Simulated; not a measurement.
# Sr2Cl: a trial structure relaxed, part 2 of 4

Where does Sr2Cl go from the start given, anti-CaC2 type (I4/mmm, No. 139)?

DFT PBE, scalar-relativistic, plane waves, PAW. Earlier steps stand in the parts before.

## 3. A loose first relaxation (candidate A)


The input, input.yaml:

```yaml
crystal:
  lattice:
    - [-2.4452131088, 2.4452131088, 4.0104009342]
    - [2.4452131088, -2.4452131088, 4.0104009342]
    - [2.4452131088, 2.4452131088, -4.0104009342]
  atoms:
    - { symbol: Sr, position: [0.593, 0.593, 0.0] }
    - { symbol: Sr, position: [0.407, 0.407, 0.0] }
    - { symbol: Cl, position: [0.0, 0.0, 0.0] }
basis:
  ecutwfc: 420
kpoints:
  mp_grid: { grid: [6, 6, 6] }
hamiltonian:
  xc: pbe
scf:
  occupations: { method: gaussian, width: 0.1 }
  lower_state_search: "off"
output:
  forces: true
  stress: true
  eigenvalues: true
relax:
  adjacent_minimum: "off"
  f_tol: 0.04
  max_steps: 70
  cell: { stress_tol: 0.4 }
```

Command:

```sh
dft run input.yaml --threads 1 --pin off --max-ram 2560MiB --backend cpu --events-out ev --progress --plain --runs-dir out
```

Output:

```text
Warning: RAYON_NUM_THREADS=1 ignored (pool sized by the plan → 1); use --threads N
Engine: dft, aarch64-unknown-linux-gnu
Pseudopotentials: kind: paw
Pseudopotential: Sr, paw, valence charge 10, recommended cutoff 420 eV (normal), Sr.paw
Pseudopotential: Cl, paw, valence charge 7, recommended cutoff 420 eV (normal), Cl.paw
Functional definition: PBE
  parameter kappa = 0.804
  parameter beta = 0.06672455060314922
  exchange = pbe_x(kappa = kappa, mu = beta*pi^2/3)
  correlation = pbe_c(beta = beta)
Crystal: 3 atoms, lattice volume = 95.914 Å³
Basis set: ecut = 420 eV, 1865 PW (Γ), exchange–correlation on 72×72×72 points (8 copies of the dense FFT grid, shifted against one another)
Bands: 18, of which v1, the nominal top of the filled ones, is band 14 counted from 1 (13 counted from 0)
Symmetry: 16 space group operations
Space group: I4/mmm (ITA 139), of the structure as read, at distance tolerance 4.6e-5 Å
k-points: 30 of 216
Non-local potential: Sr, projectors of the file, l = 0: 3, l = 1: 2, l = 2: 2
Non-local potential: Cl, projectors of the file, l = 0: 2, l = 1: 2, l = 2: 2
PAW form: soft (Blöchl's): semilocal exchange-correlation on the pseudo side does not see the compensation charge
PAW one-centre angular grid: Sr, 110 points (default); XC on 64 Gauss nodes
PAW one-centre angular grid: Cl, 110 points (default); XC on 64 Gauss nodes
Initial density: superposition of atomic densities (neutral atoms: chi_scale 0, normalization atom), corrected by the library's trained network
Initial wavefunctions: pseudopotential atomic-orbital guess
Functional: x = pbe(κ = 0.804, μ = 0.2195149727645171), c = pbe(β = 0.06672455060314922)
SCF iter   1: F=—  HF=-8351.545068 eV  |F-HF|=—  |Δ(HF+E_count)|=         —  Δρ=7.06e-1  dr2=4.87e2  ethr=1.77e-3  ⟨swp⟩=19.7  Hψ=7601  notcnv=0
preconditioner: auto → LDOS  [metal: Δε(μ)=0.025 eV  Ē_g=12.221 eV  σ=0.100 eV  W_gap=0.14  n_scr=14 (ndim 8)  ℏωp=16.5 eV  f_vac=0.399  D(μ)=4.95/eV (n_scr^D=58)  β→1.0]
SCF iter   2: F=—  HF=-8202.088816 eV  |F-HF|=—  |Δ(HF+E_count)|=    1.49e2  Δρ=4.23e-1  dr2=2.05e2  ethr=1.77e-3  ⟨swp⟩=14.5  Hψ=6382  notcnv=0  defer=20
SCF iter   3: F=—  HF=-8134.394818 eV  |F-HF|=—  |Δ(HF+E_count)|=    6.77e1  Δρ=9.15e-2  dr2=1.22e1  ethr=1.77e-3  ⟨swp⟩=10.1  Hψ=4095  notcnv=0  defer=9
SCF iter   4: F=—  HF=-8132.673947 eV  |F-HF|=—  |Δ(HF+E_count)|=    1.72e0  Δρ=4.83e-2  dr2=3.36e0  ethr=1.77e-3  ⟨swp⟩=6.8  Hψ=2143  notcnv=0  defer=3
SCF iter   5: F=—  HF=-8132.073211 eV  |F-HF|=—  |Δ(HF+E_count)|=   6.01e-1  Δρ=1.36e-2  dr2=2.55e-1  ethr=1.77e-3  ⟨swp⟩=3.3  Hψ=1243  notcnv=0  defer=1
SCF iter   6: F=—  HF=-8132.153176 eV  |F-HF|=—  |Δ(HF+E_count)|=   8.00e-2  Δρ=3.01e-3  dr2=1.68e-2  ethr=9.45e-4  ⟨swp⟩=2.7  Hψ=1044  notcnv=0  defer=2
SCF iter   7: F=—  HF=-8132.159507 eV  |F-HF|=—  |Δ(HF+E_count)|=   6.33e-3  Δρ=9.00e-4  dr2=4.80e-4  ethr=6.21e-5  ⟨swp⟩=2.6  Hψ=909  notcnv=0  defer=1
SCF iter   8: F=—  HF=-8132.160226 eV  |F-HF|=—  |Δ(HF+E_count)|=   7.18e-4  Δρ=1.99e-4  dr2=5.47e-5  ethr=1.78e-6  ⟨swp⟩=2.5  Hψ=895  notcnv=0
SCF iter   9: F=—  HF=-8132.160235 eV  |F-HF|=—  |Δ(HF+E_count)|=   9.11e-6  Δρ=6.15e-5  dr2=3.57e-6  ethr=2.03e-7  ⟨swp⟩=2.8  Hψ=938  notcnv=0
SCF iter  10: F=—  HF=-8132.160236 eV  |F-HF|=—  |Δ(HF+E_count)|=   1.72e-6  Δρ=1.27e-5  dr2=1.61e-7  ethr=1.32e-8  ⟨swp⟩=2.4  Hψ=883  notcnv=0
SCF iter  11: F=-8132.160236 eV  HF=-8132.160236 eV  |F-HF|=2.24e-9  |Δ(HF+E_count)|=   5.19e-8  Δρ=2.82e-6  dr2=7.59e-9  ethr=3.70e-10  ⟨swp⟩=13.6  Hψ=4605  notcnv=0
SCF 1 converged in 11 iterations: F = -8132.160236 eV  dr2 = 7.59e-9
relax step   1: F+E_penalty+E_count = -8132.16023644 eV  Δ(F+E_penalty+E_count) = +0.000e0 eV  max|allowed force component| = 1.237e2 eV/Å  Δτ_max = 0.0000 Å  P = +100.521 GPa  Ω = 95.914 Å³  (11 SCF iters, dr2 threshold 1.00e-7 eV, accepted)
Crystal: 3 atoms, lattice volume = 97.230 Å³
Basis set: ecut = 420 eV, 1905 PW (Γ), exchange–correlation on 72×72×72 points (8 copies of the dense FFT grid, shifted against one another)
Initial density: handed on by an earlier stage of this run
Initial wavefunctions: those handed on with the density
SCF iter   1: F=—  HF=-8160.902256 eV  |F-HF|=—  |Δ(HF+E_count)|=         —  Δρ=4.21e-2  dr2=3.31e0  ethr=3.10e-3  ⟨swp⟩=7.0  Hψ=3462  notcnv=0
preconditioner: auto → Kerker (q_TF=auto, 2.204 Å⁻¹)  [metal: Δε(μ)=0.010 eV  Ē_g=5.387 eV  σ=0.100 eV  W_gap=0.05  n_scr=14 (ndim 8)  ℏωp=11.3 eV  f_vac=0.000  D(μ)=2.26/eV (n_scr^D=14)]
SCF iter   2: F=—  HF=-8160.166880 eV  |F-HF|=—  |Δ(HF+E_count)|=   7.35e-1  Δρ=2.24e-2  dr2=1.04e0  ethr=3.10e-3  ⟨swp⟩=3.5  Hψ=1296  notcnv=0  defer=3
SCF iter   3: F=—  HF=-8159.911902 eV  |F-HF|=—  |Δ(HF+E_count)|=   2.55e-1  Δρ=5.55e-3  dr2=5.91e-2  ethr=3.10e-3  ⟨swp⟩=3.2  Hψ=1129  notcnv=0  defer=2
SCF iter   4: F=—  HF=-8159.904463 eV  |F-HF|=—  |Δ(HF+E_count)|=   7.44e-3  Δρ=1.88e-3  dr2=8.17e-3  ethr=2.19e-4  ⟨swp⟩=2.7  Hψ=1121  notcnv=0  defer=2
SCF iter   5: F=—  HF=-8159.903484 eV  |F-HF|=—  |Δ(HF+E_count)|=   9.79e-4  Δρ=5.92e-4  dr2=6.21e-4  ethr=3.02e-5  ⟨swp⟩=2.8  Hψ=878  notcnv=0  defer=2
SCF iter   6: F=—  HF=-8159.903564 eV  |F-HF|=—  |Δ(HF+E_count)|=   7.97e-5  Δρ=1.81e-4  dr2=4.11e-5  ethr=2.30e-6  ⟨swp⟩=2.7  Hψ=899  notcnv=0  defer=2
SCF iter   7: F=—  HF=-8159.903574 eV  |F-HF|=—  |Δ(HF+E_count)|=   9.68e-6  Δρ=4.42e-5  dr2=2.61e-6  ethr=1.52e-7  ⟨swp⟩=2.4  Hψ=760  notcnv=0  defer=1
SCF iter   8: F=-8159.903576 eV  HF=-8159.903575 eV  |F-HF|=9.32e-8  |Δ(HF+E_count)|=   1.65e-6  Δρ=1.17e-5  dr2=1.40e-7  ethr=1.11e-9  ⟨swp⟩=9.3  Hψ=3196  notcnv=0
SCF 2 converged in 8 iterations: F = -8159.903576 eV  dr2 = 1.40e-7
relax step   2: F+E_penalty+E_count = -8159.90357553 eV  Δ(F+E_penalty+E_count) = -2.774e1 eV  max|allowed force component| = 2.918e1 eV/Å  Δτ_max = 0.1999 Å  P = +28.020 GPa  Ω = 97.230 Å³  energy of the carried Pulay correction = -1.128e-3 eV  (8 SCF iters, dr2 threshold 3.00e-7 eV, accepted)
Crystal: 3 atoms, lattice volume = 99.498 Å³
Basis set: ecut = 420 eV, 1931 PW (Γ), exchange–correlation on 72×72×72 points (8 copies of the dense FFT grid, shifted against one another)
iter 1 solved again at ethr=1.38e-3 eV; its pass at ethr=3.10e-3 eV (dr2=3.72e-1 eV) is discarded
SCF iter   1: F=—  HF=-8163.727407 eV  |F-HF|=—  |Δ(HF+E_count)|=         —  Δρ=1.21e-2  dr2=3.69e-1  ethr=1.38e-3  ⟨swp⟩=1.0  Hψ=4036  notcnv=0
preconditioner: auto → Kerker (q_TF=auto, 2.195 Å⁻¹)  [metal: Δε(μ)=0.085 eV  Ē_g=5.138 eV  σ=0.100 eV  W_gap=0.43  n_scr=14 (ndim 8)  ℏωp=11.2 eV  f_vac=0.000  D(μ)=3.01/eV (n_scr^D=14)]
SCF iter   2: F=—  HF=-8163.643220 eV  |F-HF|=—  |Δ(HF+E_count)|=   8.42e-2  Δρ=5.91e-3  dr2=9.14e-2  ethr=1.37e-3  ⟨swp⟩=2.1  Hψ=654  notcnv=0
SCF iter   3: F=—  HF=-8163.619271 eV  |F-HF|=—  |Δ(HF+E_count)|=   2.39e-2  Δρ=1.30e-3  dr2=1.96e-3  ethr=3.38e-4  ⟨swp⟩=2.9  Hψ=1039  notcnv=0
SCF iter   4: F=—  HF=-8163.619179 eV  |F-HF|=—  |Δ(HF+E_count)|=   9.13e-5  Δρ=3.70e-4  dr2=3.23e-4  ethr=7.27e-6  ⟨swp⟩=2.4  Hψ=979  notcnv=0
SCF iter   5: F=—  HF=-8163.619177 eV  |F-HF|=—  |Δ(HF+E_count)|=   2.90e-6  Δρ=1.18e-4  dr2=3.00e-5  ethr=1.20e-6  ⟨swp⟩=2.9  Hψ=909  notcnv=0
SCF iter   6: F=—  HF=-8163.619144 eV  |F-HF|=—  |Δ(HF+E_count)|=   3.25e-5  Δρ=3.84e-5  dr2=2.32e-6  ethr=1.11e-7  ⟨swp⟩=2.9  Hψ=904  notcnv=0
SCF iter   7: F=-8163.619144 eV  HF=-8163.619144 eV  |F-HF|=7.28e-8  |Δ(HF+E_count)|=   1.80e-7  Δρ=1.01e-5  dr2=1.22e-7  ethr=1.11e-9  ⟨swp⟩=7.9  Hψ=3096  notcnv=0
SCF 3 converged in 7 iterations: F = -8163.619144 eV  dr2 = 1.22e-7
relax step   3: F+E_penalty+E_count = -8163.61914427 eV  Δ(F+E_penalty+E_count) = -3.716e0 eV  max|allowed force component| = 1.674e1 eV/Å  Δτ_max = 0.0332 Å  P = +15.590 GPa  Ω = 99.498 Å³  energy of the carried Pulay correction = -3.038e-3 eV  (7 SCF iters, dr2 threshold 3.00e-7 eV, accepted)
[... from here on, the SCF cycles and remarks between the steps are left out ...]
relax step   4: F+E_penalty+E_count = -8166.54344738 eV  Δ(F+E_penalty+E_count) = -2.924e0 eV  max|allowed force component| = 7.273e0 eV/Å  Δτ_max = 0.0651 Å  P = +6.998 GPa  Ω = 98.150 Å³  energy of the carried Pulay correction = -1.908e-3 eV  (7 SCF iters, dr2 threshold 3.00e-7 eV, accepted)
relax step   5: F+E_penalty+E_count = -8167.92960116 eV  Δ(F+E_penalty+E_count) = -1.386e0 eV  max|allowed force component| = 3.436e0 eV/Å  Δτ_max = 0.0532 Å  P = +4.513 GPa  Ω = 95.174 Å³  energy of the carried Pulay correction = +6.409e-4 eV  (7 SCF iters, dr2 threshold 3.00e-7 eV, accepted)
relax step   6: F+E_penalty+E_count = -8168.68912970 eV  Δ(F+E_penalty+E_count) = -7.595e-1 eV  max|allowed force component| = 1.715e0 eV/Å  Δτ_max = 0.0461 Å  P = +4.432 GPa  Ω = 93.359 Å³  energy of the carried Pulay correction = +2.236e-3 eV  (7 SCF iters, dr2 threshold 3.00e-7 eV, accepted)
relax step   7: F+E_penalty+E_count = -8169.14854815 eV  Δ(F+E_penalty+E_count) = -4.594e-1 eV  max|allowed force component| = 7.778e-1 eV/Å  Δτ_max = 0.0381 Å  P = +4.709 GPa  Ω = 93.489 Å³  energy of the carried Pulay correction = +2.120e-3 eV  (7 SCF iters, dr2 threshold 3.00e-7 eV, accepted)
relax step   8: F+E_penalty+E_count = -8169.45402367 eV  Δ(F+E_penalty+E_count) = -3.055e-1 eV  max|allowed force component| = 2.469e-1 eV/Å  Δτ_max = 0.0278 Å  P = +4.168 GPa  Ω = 96.392 Å³  energy of the carried Pulay correction = -4.120e-4 eV  (6 SCF iters, dr2 threshold 3.00e-7 eV, accepted)
relax step   9: F+E_penalty+E_count = -8169.67895882 eV  Δ(F+E_penalty+E_count) = -2.249e-1 eV  max|allowed force component| = 5.614e-2 eV/Å  Δτ_max = 0.0139 Å  P = +3.227 GPa  Ω = 100.537 Å³  energy of the carried Pulay correction = -3.897e-3 eV  (7 SCF iters, dr2 threshold 3.00e-7 eV, accepted)
relax step  10: F+E_penalty+E_count = -8169.85670174 eV  Δ(F+E_penalty+E_count) = -1.777e-1 eV  max|allowed force component| = 1.608e-1 eV/Å  Δτ_max = 0.0101 Å  P = +2.324 GPa  Ω = 103.822 Å³  energy of the carried Pulay correction = -6.556e-3 eV  (6 SCF iters, dr2 threshold 3.00e-7 eV, accepted)
relax step  11: F+E_penalty+E_count = -8170.01961978 eV  Δ(F+E_penalty+E_count) = -1.629e-1 eV  max|allowed force component| = 1.024e-1 eV/Å  Δτ_max = 0.0390 Å  P = +2.213 GPa  Ω = 101.367 Å³  energy of the carried Pulay correction = -4.577e-3 eV  (6 SCF iters, dr2 threshold 3.00e-7 eV, accepted)
relax step  12: F+E_penalty+E_count = -8170.12058920 eV  Δ(F+E_penalty+E_count) = -1.010e-1 eV  max|allowed force component| = 8.224e-2 eV/Å  Δτ_max = 0.0269 Å  P = +1.155 GPa  Ω = 103.057 Å³  energy of the carried Pulay correction = -5.945e-3 eV  (6 SCF iters, dr2 threshold 3.00e-7 eV, accepted)
relax step  13: F+E_penalty+E_count = -8170.16372340 eV  Δ(F+E_penalty+E_count) = -4.313e-2 eV  max|allowed force component| = 6.555e-2 eV/Å  Δτ_max = 0.0112 Å  P = +0.119 GPa  Ω = 104.945 Å³  energy of the carried Pulay correction = -7.446e-3 eV  (6 SCF iters, dr2 threshold 3.00e-7 eV, accepted)
relax step  14: F+E_penalty+E_count = -8170.16593083 eV  Δ(F+E_penalty+E_count) = -2.207e-3 eV  max|allowed force component| = 3.545e-2 eV/Å  Δτ_max = 0.0120 Å  P = -0.034 GPa  Ω = 104.188 Å³  energy of the carried Pulay correction = -6.848e-3 eV  (5 SCF iters, dr2 threshold 3.00e-7 eV, accepted)
relax step  15: F+E_penalty+E_count = -8170.46620104 eV  Δ(F+E_penalty+E_count) = -3.003e-1 eV  max|allowed force component| = 1.750e-2 eV/Å  Δτ_max = 0.0000 Å  P = +2.028 GPa  Ω = 104.188 Å³  stress off target by 6.02e0 GPa  SCF on the basis re-selected at this cell (its energy is not comparable with the rows above)  (7 SCF iters)
relax step  16: F+E_penalty+E_count = -8170.57612529 eV  Δ(F+E_penalty+E_count) = -1.099e-1 eV  max|allowed force component| = 2.855e-2 eV/Å  Δτ_max = 0.0055 Å  P = +1.691 GPa  Ω = 105.511 Å³  energy of the carried Pulay correction = -2.330e-5 eV  (6 SCF iters, dr2 threshold 3.00e-7 eV, accepted)
relax step  17: F+E_penalty+E_count = -8170.66122391 eV  Δ(F+E_penalty+E_count) = -8.510e-2 eV  max|allowed force component| = 3.659e-2 eV/Å  Δτ_max = 0.0067 Å  P = +1.206 GPa  Ω = 107.844 Å³  energy of the carried Pulay correction = -7.202e-5 eV  (6 SCF iters, dr2 threshold 3.00e-7 eV, accepted)
relax step  18: F+E_penalty+E_count = -8170.72963221 eV  Δ(F+E_penalty+E_count) = -6.841e-2 eV  max|allowed force component| = 3.000e-2 eV/Å  Δτ_max = 0.0059 Å  P = +0.895 GPa  Ω = 109.360 Å³  energy of the carried Pulay correction = -1.076e-4 eV  (7 SCF iters, dr2 threshold 3.00e-7 eV, accepted)
relax step  19: F+E_penalty+E_count = -8170.78128140 eV  Δ(F+E_penalty+E_count) = -5.165e-2 eV  max|allowed force component| = 2.715e-2 eV/Å  Δτ_max = 0.0045 Å  P = +0.895 GPa  Ω = 108.747 Å³  energy of the carried Pulay correction = -8.990e-5 eV  (6 SCF iters, dr2 threshold 3.00e-7 eV, accepted)
relax step  20: F+E_penalty+E_count = -8170.81316990 eV  Δ(F+E_penalty+E_count) = -3.189e-2 eV  max|allowed force component| = 3.851e-2 eV/Å  Δτ_max = 0.0016 Å  P = +0.386 GPa  Ω = 111.354 Å³  energy of the carried Pulay correction = -1.590e-4 eV  (7 SCF iters, dr2 threshold 3.00e-7 eV, accepted)
relax step  21: F+E_penalty+E_count = -8170.74329934 eV  Δ(F+E_penalty+E_count) = +6.987e-2 eV  max|allowed force component| = 6.936e-1 eV/Å  Δτ_max = 0.0728 Å  P = +0.516 GPa  Ω = 113.387 Å³  energy of the carried Pulay correction = -2.213e-4 eV  (8 SCF iters, dr2 threshold 3.00e-7 eV, rejected (line search))
relax step  22: F+E_penalty+E_count = -8170.82162316 eV  Δ(F+E_penalty+E_count) = -8.453e-3 eV  max|allowed force component| = 2.986e-3 eV/Å  Δτ_max = 0.0055 Å  P = +0.174 GPa  Ω = 112.667 Å³  energy of the carried Pulay correction = -1.986e-4 eV  (9 SCF iters, accepted)
relax step  23: F+E_penalty+E_count = -8170.82554106 eV  Δ(F+E_penalty+E_count) = -3.918e-3 eV  max|allowed force component| = 8.467e-4 eV/Å  Δτ_max = 0.0013 Å  P = +0.040 GPa  Ω = 113.338 Å³  energy of the carried Pulay correction = -2.197e-4 eV  (6 SCF iters, dr2 threshold 3.00e-7 eV, accepted)
Basis set: ecut = 420 eV, 2213 PW (Γ), exchange–correlation on 108×108×108 points (8 copies of the dense FFT grid, shifted against one another)
iter 1 solved again at ethr=1.14e-6 eV; its pass at ethr=3.10e-3 eV (dr2=3.08e-4 eV) is discarded
SCF iter   1: F=—  HF=-8170.827270 eV  |F-HF|=—  |Δ(HF+E_count)|=         —  Δρ=1.86e-4  dr2=4.77e-6  ethr=1.14e-6  ⟨swp⟩=3.4  Hψ=5215  notcnv=0
preconditioner: auto → Resta (q_TF=auto, 2.148 Å⁻¹)  ε∞=4.8  [insulator: Δε(μ)=0.140 eV  Ē_g=5.380 eV  σ=0.100 eV  W_gap=0.50  n_scr=20 (ndim 8)  ℏωp=10.5 eV  f_vac=0.000  D(μ)=2.45/eV (n_scr^D=12)  ε∞_Penn≈4.8]
SCF iter   2: F=—  HF=-8170.827322 eV  |F-HF|=—  |Δ(HF+E_count)|=   5.22e-5  Δρ=9.79e-5  dr2=1.34e-6  ethr=1.77e-8  ⟨swp⟩=2.0  Hψ=768  notcnv=0
SCF iter   3: F=—  HF=-8170.827223 eV  |F-HF|=—  |Δ(HF+E_count)|=   9.94e-5  Δρ=3.22e-6  dr2=1.52e-8  ethr=4.96e-9  ⟨swp⟩=2.0  Hψ=709  notcnv=0
SCF iter   4: F=—  HF=-8170.827223 eV  |F-HF|=—  |Δ(HF+E_count)|=   8.35e-9  Δρ=1.03e-6  dr2=2.04e-9  ethr=7.11e-12  ⟨swp⟩=7.5  Hψ=2854  notcnv=0
SCF iter   5: F=-8170.827223 eV  HF=-8170.827223 eV  |F-HF|=6.55e-11  |Δ(HF+E_count)|=  4.11e-10  Δρ=3.15e-7  dr2=2.34e-10  ethr=7.11e-12  ⟨swp⟩=4.1  Hψ=1831  notcnv=0
SCF 24 converged in 5 iterations: F = -8170.827223 eV  dr2 = 2.34e-10
relax step  24: F+E_penalty+E_count = -8170.82722303 eV  Δ(F+E_penalty+E_count) = -1.682e-3 eV  max|allowed force component| = 7.656e-4 eV/Å  Δτ_max = 0.0000 Å  P = +0.059 GPa  Ω = 113.338 Å³  stress off target by 2.14e-1 GPa  SCF on the basis re-selected at this cell (its energy is not comparable with the rows above)  (5 SCF iters)
basis re-selected at this cell: Δ(F+E_penalty+E_count) = -1.682e-3 eV, ΔP = +0.018 GPa vs the last step (what re-selecting the basis moved, of the pressure what is left beyond the Pulay correction that the steps carried, after the strain that the cell walked since its last selection, with what the two solves' SCF thresholds leave and, on support functions, any second-order correction that the steps lacked; it is no measure of the basis error at this ecutwfc). The dense FFT grid was sized anew with the basis: this SCF ran on 54×54×54 points, the steps before it on 48×48×48, so part of this shift can come from that change (see relax.cell in the input reference). This SCF's stress stands 2.14e-1 GPa from its target on what of the cell is left free (relax.cell.stress_tol is 4.00e-1 GPa) and its largest allowed force component is 7.66e-4 eV/Å (relax.f_tol is 4.00e-2 eV/Å): within both
SCF converged after 5 iterations
Free energy (F): -8170.827223 eV
Harris-Foulkes:  -8170.827223 eV  (|F-HF|=6.55e-11)
Internal energy: -8170.814994 eV  (E = F + TS)
E sigma→0 (E₀):  -8170.821108 eV
Entropy (-TS):   -0.012229 eV (-4.076 meV/atom)
Fermi energy:    6.913581 eV
--- Per-component energies (eV) ---
  E_band       = -258.092330
  E_kinetic    = 645.796634
  E_local      = -1645.575623  (includes V_loc(G=0)·N_el)
  E_nonlocal   = 433.687192
  E_hartree    = 414.439508
  E_xc         = -451.351309
  E_vxc        = -442.875649  (∫ρ·V_xc dr)
  E_paw        = -6048.557173  (= ΣΔE_a)
  E_vpaw       = -78.003901  (= ΣTr[D̂ρ^β])
  E_aug_tail   = 0.000088  (compensation charges beyond the density's cutoff)
  E_ewald      = -1519.254310
  E_smearing   = -0.012229  (= −TS)
  E_closure    = 0.000000  (closes the sum)
  Σ components = -8170.827223   (vs F -8170.827223, Δ=0.00e0)
--- Forces (eV/Å), atoms counted from 1 ---
  atom   1  Sr     0.00000000     0.00000000     0.00076564
  atom   2  Sr    -0.00000000    -0.00000000    -0.00076564
  atom   3  Cl     0.00000000     0.00000000     0.00000000
  max |Σ_I F_I| component: 8.67e-19 eV/Å
--- Stress (GPa, compression-positive) ---
       -0.019128      -0.000000      -0.000000
       -0.000000      -0.019128      -0.000000
       -0.000000      -0.000000       0.214054
  P = ⅓ Tr σ = 0.0586 GPa (0.586 kbar)
--- Band table (eV; the first three rows and the last of 30) ---
  k-point 0: bands = ["-29.9423", "-29.9273", "-12.0781", "-11.8453", "-11.8288", "-11.8288", "-11.7963", "-11.7963", "-10.3026", "0.9092", "1.8373", "1.8373", "3.8427", "6.7756", "7.3821", "7.6711", "7.7459", "9.0537"]
  k-point 1: bands = ["-29.9327", "-29.9211", "-12.0252", "-11.8988", "-11.8893", "-11.8885", "-11.8500", "-11.8270", "-10.2460", "1.0769", "1.4136", "1.5284", "4.6384", "7.2728", "7.6421", "8.3065", "8.4032", "8.7855"]
  k-point 2: bands = ["-29.9137", "-29.9087", "-12.0283", "-12.0056", "-11.9719", "-11.9556", "-11.9295", "-11.8457", "-10.1646", "0.9469", "1.0144", "1.2944", "5.9257", "7.6731", "7.7676", "8.0763", "8.6717", "8.9437"]
  k-point 29: bands = ["-29.9404", "-29.9293", "-11.9817", "-11.9520", "-11.8331", "-11.8331", "-11.7920", "-11.7920", "-10.2911", "0.8041", "1.8366", "1.8366", "4.7171", "5.5967", "7.1284", "7.2922", "8.1513", "9.6328"]
--- Relaxed structure (22 steps of the walk, 21 accepted, 2 SCFs on fresh bases) ---
  F+E_penalty+E_count = -8170.82722303 eV   max|allowed force component| = 7.656e-4 eV/Å   (the final SCF, on the basis selected at the relaxed cell)
  cell:  # Å, volume = 113.3382 Å³
    - [-1.946550228138294, 1.946550228138294, 7.4779908430100495]
    - [1.946550228138294, -1.946550228138294, 7.4779908430100495]
    - [1.946550228138294, 1.946550228138294, -7.4779908430100495]
  atoms:
    - { symbol: Sr, position: [0.6463993084630497, 0.6463993084630497, -1.9993326351843624e-34] }
    - { symbol: Sr, position: [0.35360069153695056, 0.35360069153695056, 2.336291845560695e-34] }
    - { symbol: Cl, position: [-2.883707480355874e-19, -2.883707480355873e-19, 1.173332763225889e-34] }
```

It took 1.8 min on 1 thread of Arm Neoverse V1, shared host; peak memory 0.46 GiB.

Step by step:

| step | energy from step 1 (eV/cell) | largest force component (eV/Å) | pressure (GPa) | volume (Å³) |
| --- | --- | --- | --- | --- |
| 1 | 0.0000 | 123.7348 | 100.52 | 95.91 |
| 2 | -27.7433 | 29.1773 | 28.02 | 97.23 |
| 3 | -31.4589 | 16.7391 | 15.59 | 99.50 |
| 4 | -34.3832 | 7.2729 | 7.00 | 98.15 |
| 5 | -35.7694 | 3.4355 | 4.51 | 95.17 |
| 6 | -36.5289 | 1.7152 | 4.43 | 93.36 |
| 7 | -36.9883 | 0.7778 | 4.71 | 93.49 |
| 8 | -37.2938 | 0.2469 | 4.17 | 96.39 |
| 9 | -37.5187 | 0.0561 | 3.23 | 100.54 |
| 10 | -37.6965 | 0.1608 | 2.32 | 103.82 |
| 11 | -37.8594 | 0.1024 | 2.21 | 101.37 |
| 12 | -37.9604 | 0.0822 | 1.15 | 103.06 |
| 13 | -38.0035 | 0.0655 | 0.12 | 104.94 |
| 14 | -38.0057 | 0.0354 | -0.03 | 104.19 |
| 15 | -38.3060 | 0.0175 | 2.03 | 104.19 |
| 16 | -38.4159 | 0.0286 | 1.69 | 105.51 |
| 17 | -38.5010 | 0.0366 | 1.21 | 107.84 |
| 18 | -38.5694 | 0.0300 | 0.89 | 109.36 |
| 19 | -38.6210 | 0.0271 | 0.89 | 108.75 |
| 20 | -38.6529 | 0.0385 | 0.39 | 111.35 |
| 21 | -38.5831 | 0.6936 | 0.52 | 113.39 |
| 22 | -38.6614 | 0.0030 | 0.17 | 112.67 |
| 23 | -38.6653 | 0.0008 | 0.04 | 113.34 |
| 24 | -38.6670 | 0.0008 | 0.06 | 113.34 |

Step 1 is the start. Steps 15, 24 each repeat the geometry before them on a plane-wave basis chosen anew, so the energy can jump there without any move. Step 21 was tried and not accepted.

Lengths and angles in the start's conventional setting:

|  | before | after | change |
| --- | --- | --- | --- |
| a (Å) | 4.890 | 3.893 | -20.4 % |
| b (Å) | 4.890 | 3.893 | -20.4 % |
| c (Å) | 8.021 | 14.956 | +86.5 % |
| volume (Å³/atom) | 31.97 | 37.78 | +18.2 % |
| shortest distance (Å) | 1.492 | 3.517 | +135.8 % |
| space group (0.01 Å) | I4/mmm | I4/mmm | same |

Forces and stress were held to the start's 16 operations: a distortion of lower symmetry was not tested.

(Continued in part 3 of 4.)
